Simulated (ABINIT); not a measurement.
The system is Be3Pt.

```
CELL_PARAMETERS angstrom
0.00000 3.08479 3.08479
3.08479 0.00000 3.08479
3.08479 3.08479 0.00000
ATOMIC_POSITIONS crystal
Be 0.75000 0.75000 0.75000
Be 0.00000 0.00000 0.00000
Be 0.25000 0.25000 0.25000
Pt 0.50000 0.50000 0.50000
```

The cell was built by a generator and needn't be a form met in nature.

```yaml
Program: ABINIT 10.8.3 (patched build)
Task: relaxation of cell and atoms
Functional: PBE
Potentials_or_basis: JTH PAW PBE v2.0
Cutoff: 544 eV
k_mesh: 8 × 8 × 8
Occupations: fermi-dirac, width 0.05 eV
Spin: no spin polarisation
```

At the start: pressure -29.3 GPa; volume 14.68 Å³/atom.

Q: Where does the relaxation end?

A: Over 9 steps the energy falls by 576.3 meV/atom and the volume is 10.10 Å³/atom (-31.2 %); space group Fm-3m (No. 225, to 0.05 Å).

Step by step:
```csv
step,energy change (eV),largest force (eV/Å),pressure (GPa),volume (Å³)
1,0.0000,0.0000,-29.35,58.71
2,-0.9017,0.0000,-26.82,53.59
3,-1.0717,0.0000,59.04,32.33
4,-1.5916,0.0000,-22.23,49.13
5,-1.8579,0.0000,-18.94,47.06
6,-2.2575,0.0000,8.61,38.56
7,-2.3034,0.0000,-1.50,40.76
8,-2.3051,0.0000,-0.08,40.41
9,-2.3051,0.0000,0.00,40.39
```

Final structure:
```cif
data_structure
_symmetry_space_group_name_H-M 'P 1'
_symmetry_Int_Tables_number 1
_cell_length_a 3.8512
_cell_length_b 3.8512
_cell_length_c 3.8512
_cell_angle_alpha 60.000
_cell_angle_beta 60.000
_cell_angle_gamma 60.000
_cell_volume 40.39
loop_
_atom_site_label
_atom_site_type_symbol
_atom_site_fract_x
_atom_site_fract_y
_atom_site_fract_z
_atom_site_occupancy
Be1 Be 0.75000 0.75000 0.75000 1
Be2 Be 0.00000 0.00000 0.00000 1
Be3 Be 0.25000 0.25000 0.25000 1
Pt1 Pt 0.50000 0.50000 0.50000 1
```

Caveat: the volume moved by over 15 %.

Timing: the PBE cell relaxation behind this (4 atoms in its input) needed 6.9 min on one thread of Arm Neoverse V2. Launch command: `abinit run.abi > log 2>&1`. The host was shared, so the time is rough.
